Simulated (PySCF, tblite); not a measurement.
# C₆H₁₂FGeN: geometry, infrared bands and NMR shifts

What infrared bands and NMR shifts should C₆H₁₂FGeN (`C[CH](C)[GeH2][CH2][C@H](F)C#N`) show?

Computed with tblite 0.8.0 and PySCF 2.14.0, with density-fitted response routines of our own, on a single molecule in the gas phase. Atoms count from 0, in the outputs and in this text.

### Step 1. The molecule as given

21 atoms, charge 0, multiplicity 1; geometry from: force field or distance geometry start.

Bonds of the start (Å): C0–C1 1.52, C1–C2 1.52, C1–Ge3 1.96, Ge3–C4 1.95, C4–C5 1.54, C5–F6 1.38, C5–C7 1.48, C7–N8 1.15, C0–H9 1.12, C0–H10 1.12, C0–H11 1.10, C1–H12 1.09, C2–H13 1.11, C2–H14 1.13, C2–H15 1.12, Ge3–H16 1.56, Ge3–H17 1.56, C4–H18 1.11, C4–H19 1.11, C5–H20 1.11.

### Step 2. Relaxing the molecule with GFN2-xTB

The job: settings as JSON, then the geometry in Å.

```
{"job": {"kind": "relax", "xc": "GFN2-xTB", "basis": "xTB"}, "charge": 0, "multiplicity": 1}
C     -1.572400     1.219000     0.217600
C     -1.267600    -0.047900    -0.572700
C     -2.522100    -0.864200    -0.828100
Ge     0.018900    -1.139700     0.419900
C      1.658800    -0.150400     0.788700
C      2.295500     0.327400    -0.524200
F      2.649400    -0.754600    -1.308800
C      3.511700     1.119000    -0.231900
N      4.461100     1.731600    -0.009900
H     -2.015900     0.972900     1.216700
H     -2.311200     1.842800    -0.346400
H     -0.660400     1.816200     0.366800
H     -0.809300     0.227700    -1.525800
H     -2.279300    -1.773200    -1.417900
H     -3.256000    -0.247200    -1.419300
H     -3.014000    -1.163100     0.135900
H     -0.611600    -1.574000     1.779500
H      0.356500    -2.416900    -0.401700
H      1.407400     0.724800     1.430500
H      2.367500    -0.807700     1.339800
H      1.584100     0.974500    -1.078000
```

On the command line:

```bash
$ OMP_NUM_THREADS=1 python probes_run.py task.json out
```

One launch serves the whole session: the jobs run in the order shown.

The program printed:

```text
step      E/eV     max force
  0    -774.91876    1.465
  1    -775.03928    2.655
  2    -774.97686    4.656
  3    -775.11547    0.266
  4    -775.12299    0.202
  5    -775.13256    0.198
  6    -775.13569    0.161
  7    -775.14219    0.196
  8    -775.14700    0.212
  9    -775.15113    0.174
 10    -775.15286    0.111
 11    -775.15375    0.098
 12    -775.15447    0.079
 13    -775.15519    0.079
 14    -775.15570    0.058
 15    -775.15610    0.058
 16    -775.15662    0.072
 17    -775.15740    0.095
 18    -775.15833    0.107
 19    -775.15916    0.079
 20    -775.15978    0.053
 21    -775.16034    0.063
 22    -775.16096    0.070
 23    -775.16153    0.067
 24    -775.16192    0.048
 25    -775.16223    0.042
 26    -775.16262    0.067
 27    -775.16314    0.073
 28    -775.16371    0.080
 29    -775.16425    0.064
 30    -775.16478    0.052
 31    -775.16544    0.081
 32    -775.16627    0.085
 33    -775.16710    0.075
 34    -775.16780    0.061
 35    -775.16845    0.065
 36    -775.16910    0.069
 37    -775.16983    0.087
 38    -775.17068    0.075
 39    -775.17153    0.107
 40    -775.17230    0.116
 41    -775.17282    0.215
 42    -775.17355    0.056
 43    -775.17449    0.136
 44    -775.17546    0.134
 45    -775.17622    0.092
 46    -775.17681    0.096
 47    -775.17733    0.058
 48    -775.17769    0.051
 49    -775.17797    0.043
 50    -775.17833    0.047
 51    -775.17863    0.049
 52    -775.17895    0.049
 53    -775.17922    0.045
 54    -775.17948    0.045
 55    -775.17978    0.064
 56    -775.18016    0.102
 57    -775.18064    0.130
 58    -775.18114    0.121
 59    -775.18158    0.071
 60    -775.18191    0.040
 61    -775.18216    0.036
 62    -775.18235    0.096
 63    -775.18250    0.041
 64    -775.18265    0.026
 65    -775.18283    0.026
 66    -775.18295    0.028
 67    -775.18314    0.029
 68    -775.18334    0.036
 69    -775.18362    0.042
 70    -775.18391    0.065
 71    -775.18420    0.049
 72    -775.18446    0.042
 73    -775.18475    0.033
 74    -775.18501    0.029
 75    -775.18520    0.029
 76    -775.18530    0.021
 77    -775.18537    0.020
 78    -775.18544    0.019
 79    -775.18553    0.031
 80    -775.18561    0.028
 81    -775.18567    0.024
 82    -775.18571    0.013
 83    -775.18574    0.011
 84    -775.18577    0.010
```

Relaxation path: (not every step is listed) (the energy doesn't fall at every step)

| step | energy from step 0 (eV) | largest force (eV/Å) |
| --- | --- | --- |
| 0 | 0.0000 | 1.4648 |
| 1 | -0.1205 | 2.6555 |
| 2 | -0.0581 | 4.6560 |
| 3 | -0.1967 | 0.2663 |
| 4 | -0.2042 | 0.2023 |
| 5 | -0.2138 | 0.1985 |
| 6 | -0.2169 | 0.1605 |
| 7 | -0.2234 | 0.1955 |
| 8 | -0.2282 | 0.2122 |
| 15 | -0.2373 | 0.0579 |
| 22 | -0.2422 | 0.0699 |
| 29 | -0.2455 | 0.0636 |
| 36 | -0.2503 | 0.0687 |
| 43 | -0.2557 | 0.1360 |
| 50 | -0.2596 | 0.0469 |
| 57 | -0.2619 | 0.1300 |
| 64 | -0.2639 | 0.0262 |
| 71 | -0.2654 | 0.0490 |
| 78 | -0.2667 | 0.0187 |
| 79 | -0.2668 | 0.0312 |
| 80 | -0.2668 | 0.0282 |
| 81 | -0.2669 | 0.0242 |
| 82 | -0.2669 | 0.0127 |
| 83 | -0.2670 | 0.0112 |
| 84 | -0.2670 | 0.0102 |

Close pairs (by a distance rule), those that changed most:

| bond | before (Å) | after (Å) | change (Å) |
| --- | --- | --- | --- |
| Ge3–H17 | 1.556 | 1.502 | -0.054 |
| Ge3–H16 | 1.560 | 1.510 | -0.051 |
| Ge3–C4 | 1.950 | 1.999 | +0.048 |
| C1–Ge3 | 1.958 | 2.001 | +0.043 |
| C2–H14 | 1.126 | 1.089 | -0.037 |
| C2–H15 | 1.123 | 1.089 | -0.034 |
| C0–H9 | 1.120 | 1.089 | -0.031 |
| C0–H10 | 1.119 | 1.089 | -0.030 |

The end geometry stands in the next job.

### Step 3. Harmonic vibrations with GFN2-xTB

The job: settings as JSON, then the geometry in Å.

```
{"job": {"kind": "ir", "xc": "GFN2-xTB", "basis": "xTB"}, "charge": 0, "multiplicity": 1}
C     -1.633573     1.204102     0.137349
C     -1.281224    -0.082995    -0.599044
C     -2.531744    -0.916482    -0.851796
Ge     0.063911    -1.144151     0.434700
C      1.693342    -0.069441     0.864799
C      2.237720     0.526653    -0.422767
F      2.099616    -0.414686    -1.435788
C      3.631020     0.901468    -0.277286
N      4.722393     1.191858    -0.106202
H     -2.049274     0.977533     1.118363
H     -2.374127     1.775430    -0.420910
H     -0.755575     1.834641     0.276682
H     -0.841388     0.172787    -1.568069
H     -2.283475    -1.827249    -1.394247
H     -3.256194    -0.352774    -1.438341
H     -2.999165    -1.197521     0.090602
H     -0.511473    -1.571761     1.763145
H      0.480606    -2.395541    -0.283095
H      1.480944     0.726829     1.576492
H      2.442852    -0.722492     1.313396
H      1.655886     1.400733    -0.747359
```

The program printed:

```text
mode    cm-1     km/mol
  1      33.2      1.18
  2      42.8      0.44
  3      48.9      1.61
  4     109.8      1.89
  5     125.6      2.47
  6     170.1      6.04
  7     210.2      0.28
  8     215.7      0.28
  9     235.9      6.01
 10     260.5      7.85
 11     269.1      3.58
 12     364.5     11.91
 13     370.1      9.94
 14     445.0     31.29
 15     501.4      7.81
 16     541.0     17.43
 17     565.3     23.17
 18     603.3     31.49
 19     634.2      2.77
 20     668.4    259.32
 21     779.2     83.70
 22     835.9    209.18
 23     877.7     37.70
 24     927.5      5.14
 25     940.1      4.41
 26     987.7      0.82
 27    1008.7     41.86
 28    1035.3     24.87
 29    1050.5     26.37
 30    1126.6      2.80
 31    1134.3      0.23
 32    1167.5      3.94
 33    1175.1     14.62
 34    1248.4      8.20
 35    1258.2      8.35
 36    1265.9      3.78
 37    1302.1      0.23
 38    1409.6      2.85
 39    1421.1      0.99
 40    1451.5      3.02
 41    1489.8      0.28
 42    1498.4      2.55
 43    1500.4      2.69
 44    1506.7      5.24
 45    1940.1    293.87
 46    2020.9    455.37
 47    2407.7    153.10
 48    2887.7     16.46
 49    2918.9     41.63
 50    2979.9     22.78
 51    2996.1     36.41
 52    2999.3     23.74
 53    3005.0      5.70
 54    3007.4     83.29
 55    3011.5     27.97
 56    3016.3     61.78
 57    3018.9     23.00
```

The strongest bands and the atoms that carry them (share of the mass-weighted mode):

| cm⁻¹ | km/mol | atoms |
| --- | --- | --- |
| 668 | 259.3 | H16 68 % |
| 779 | 83.7 | C4 30 %, H18 23 %, H19 18 %, H17 15 % |
| 836 | 209.2 | H17 49 %, H16 47 % |
| 1940 | 293.9 | H16 78 %, H17 21 % |
| 2021 | 455.4 | H17 78 %, H16 20 % |
| 2408 | 153.1 | C7 59 %, N8 40 % |
| 3007 | 83.3 | H14 49 %, H9 25 % |
| 3016 | 61.8 | H10 40 %, H9 30 %, H13 18 % |

### Step 4. Shielding tensors: PBE0/pcSseg-1

The job, as its differences from that of step 3:

```diff
@@ -1,2 +1,2 @@
-{"job": {"kind": "ir", "xc": "GFN2-xTB", "basis": "xTB"}, "charge": 0, "multiplicity": 1}
+{"job": {"kind": "nmr", "xc": "PBE0", "basis": "pcSseg-1"}, "charge": 0, "multiplicity": 1}
 C     -1.633573     1.204102     0.137349
```

With the program's defaults for keys left out, this is: GIAO PBE0/pcSseg-1 NMR shielding, non-relativistic, gas phase.

The program printed:

```text
coarse grid: 78584 points
cycle   1  E = -2466.3171789055  dE =  2.130e-01  |g| = 1.082e+00  |ddm| = 4.119e+00
cycle   2  E = -2466.0959246102  dE =  2.213e-01  |g| = 1.483e+00  |ddm| = 1.596e+00
cycle   3  E = -2466.4235823655  dE = -3.277e-01  |g| = 4.171e-01  |ddm| = 1.187e+00
cycle   4  E = -2466.4575437895  dE = -3.396e-02  |g| = 1.021e-01  |ddm| = 3.083e-01
cycle   5  E = -2466.4593753749  dE = -1.832e-03  |g| = 2.774e-02  |ddm| = 8.661e-02
cycle   6  E = -2466.4594988615  dE = -1.235e-04  |g| = 5.592e-03  |ddm| = 2.111e-02
cycle   7  E = -2466.4595039706  dE = -5.109e-06  |g| = 1.240e-03  |ddm| = 5.712e-03
final grid: 167352 points
cycle   8  E = -2466.4595765907  dE = -3.011e-08  |g| = 1.463e-03  |ddm| = 3.533e-03
cycle   9  E = -2466.4595761804  dE =  4.103e-07  |g| = 2.100e-03  |ddm| = 2.812e-03
cycle  10  E = -2466.4595770303  dE = -8.499e-07  |g| = 3.522e-04  |ddm| = 1.617e-03
cycle  11  E = -2466.4595770552  dE = -2.483e-08  |g| = 1.048e-04  |ddm| = 2.824e-04
cycle  12  E = -2466.4595770573  dE = -2.154e-09  |g| = 1.210e-05  |ddm| = 7.759e-05
cycle  13  E = -2466.4595770573  dE = -2.547e-11  |g| = 4.190e-06  |ddm| = 1.064e-05
converged SCF energy = -2466.4595770573

GIAO shielding tensors (ppm)
atom      isotropic    diamagn.    paramagn.     s11        s22        s33       span
  0 C      164.481     248.701     -84.220    151.019    156.734    185.691     34.672
  1 C      167.142     248.847     -81.705    161.334    167.989    172.102     10.768
  2 C      164.846     245.646     -80.800    149.928    156.675    187.935     38.008
  3 Ge    1464.347    2756.358   -1292.011   1365.918   1417.257   1609.866    243.948
  4 C      162.725     255.541     -92.816    135.412    163.337    189.425     54.013
  5 C      108.121     241.933    -133.812     68.635     97.828    157.901     89.266
  6 F      365.184     475.931    -110.746    300.062    380.114    415.377    115.315
  7 C       64.587     258.700    -194.113    -57.912    -46.693    298.366    356.278
  8 N      -45.754     337.985    -383.740   -218.130   -178.755    259.622    477.752
  9 H       30.658      31.535      -0.876     26.726     28.893     36.355      9.629
 10 H       30.324      30.235       0.089     25.940     27.130     37.902     11.961
 11 H       30.447      32.450      -2.003     24.483     30.561     36.296     11.813
 12 H       30.141      33.350      -3.209     25.939     29.304     35.180      9.241
 13 H       30.248      29.205       1.043     24.709     28.629     37.407     12.698
 14 H       30.367      28.457       1.910     25.759     27.272     38.070     12.311
 15 H       30.738      29.593       1.145     26.364     29.163     36.685     10.321
 16 H       28.067      31.101      -3.034     21.588     23.391     39.221     17.633
 17 H       27.568      30.721      -3.153     20.749     23.179     38.777     18.028
 18 H       30.089      32.953      -2.864     25.512     28.933     35.823     10.312
 19 H       29.702      31.659      -1.957     24.842     28.647     35.616     10.774
 20 H       26.666      29.397      -2.731     23.500     26.551     29.947      6.447
```

Wall time 1.9 min (1 thread of Arm Neoverse N1, shared host); peak memory 1 GiB.

Shifts follow as δ = σ(reference) − σ, with reference shieldings (ppm) from runs at the same level and on the same kind of geometry: ¹H TMS 31.72, ¹³C TMS 186.9, ¹⁹F CFCl3 170.9, ¹⁵N NH3 267.7, ⁷³Ge GeMe4 1331. The references are single molecules in the gas phase, so shifts against H2O, NH3, PH3, H3PO4 or CFCl3 are not on the usual liquid scales and can be off by tens of ppm. Atoms listed in one row are averaged.

| atoms | environment | σ (ppm) | δ (ppm) |
| --- | --- | --- | --- |
| C7 | nitrile carbon | 64.6 | 122.3 |
| C5 | sp3 CH bonded to F, α to a nitrile | 108.1 | 78.8 |
| C4 | sp3 CH2 bonded to Ge | 162.7 | 24.2 |
| C0 | methyl carbon | 164.5 | 22.4 |
| C2 | methyl carbon | 164.8 | 22.1 |
| C1 | sp3 CH bonded to Ge | 167.1 | 19.8 |
| H20 | hydrogen on an sp3 CH bonded to F, α to a nitrile | 26.67 | 5.05 |
| H17 | hydrogen on a germanium bonded to 2 C | 27.57 | 4.15 |
| H16 | hydrogen on a germanium bonded to 2 C | 28.07 | 3.65 |
| H19 | hydrogen on an sp3 CH2 bonded to Ge | 29.70 | 2.01 |
| H18 | hydrogen on an sp3 CH2 bonded to Ge | 30.09 | 1.63 |
| H12 | hydrogen on an sp3 CH bonded to Ge | 30.14 | 1.58 |
| H13, H14, H15 | hydrogen on a methyl carbon | 30.45 | 1.27 |
| H9, H10, H11 | hydrogen on a methyl carbon | 30.48 | 1.24 |
| Ge3 | germanium bonded to 2 C, 2 H | 1464 | -133 |
| F6 | fluorine on an sp3 carbon | 365.2 | -194.2 |
| N8 | nitrile nitrogen | -45.8 | 313.5 |

Charges from the same density, by scheme (e):

| atoms | Mulliken | IAO | Hirshfeld | ESP fit |
| --- | --- | --- | --- | --- |
| C0 | -0.22 | -0.41 | -0.12 | -0.46 |
| C1 | -0.61 | -0.31 | -0.09 | 0.36 |
| C2 | -0.21 | -0.41 | -0.12 | -0.54 |
| Ge3 | 0.46 | 0.61 | 0.33 | 0.23 |
| C4 | -0.52 | -0.51 | -0.15 | -0.33 |
| C5 | 0.20 | 0.15 | 0.09 | 0.33 |
| F6 | -0.32 | -0.31 | -0.09 | -0.26 |
| C7 | 0.10 | 0.13 | 0.08 | 0.26 |
| N8 | -0.23 | -0.21 | -0.20 | -0.41 |

Mayer bond orders: C0–C1 1.01, C1–C2 1.02, C1–Ge3 0.91, Ge3–C4 0.88, C4–C5 1.00, C5–F6 0.86, C5–C7 0.99, C7–N8 3.05.

### Step 5. Results

| quantity | value |
| --- | --- |
| strongest single infrared mode (GFN2-xTB) | 2021 cm⁻¹, 455 km/mol |
| zero-point energy (GFN2-xTB) | 101.5 kcal/mol |
| ¹³C shifts against TMS (PBE0/pcSseg-1) | 122.3, 78.8, 24.2, 22.4, 22.1, 19.8 ppm |
| ¹H shifts against TMS (PBE0/pcSseg-1, means over atoms taken as alike) | 5.05, 4.15, 3.65, 2.01, 1.63, 1.58, 1.27, 1.24 ppm |
| ⁷³Ge shifts against GeMe4 (PBE0/pcSseg-1) | -133 ppm |
| ¹⁹F shifts against CFCl3 (PBE0/pcSseg-1) | -194.2 ppm |
| ¹⁵N shifts against NH3 (PBE0/pcSseg-1) | 313.5 ppm |

The optimisation took 84 steps and gained 0.267 eV; among the close pairs (by a distance rule), Ge3–H17 changed most, from 1.556 to 1.502 Å. No mode is imaginary among the 57: a minimum at this level. The strongest single mode, at 2021 cm⁻¹, moves mainly H17. GFN2-xTB is a fitted tight-binding method: band positions and strengths are rough. Its intensities can rank the bands wrongly. C7 (nitrile carbon) lies farthest downfield among carbon, at 122.3 ppm; this is the usual window of a C≡N carbon, which has no attached hydrogen. The most deshielded hydrogen is H20 (hydrogen on an sp3 CH bonded to F, α to a nitrile), at 5.05 ppm: its carbon carries F, an electronegative neighbour. At PBE0/pcSseg-1: The largest span, 478 ppm, is at N8, where the paramagnetic term is -384 ppm. Spin-orbit coupling is left out, which matters for shieldings and couplings at and beside the heavy atoms.
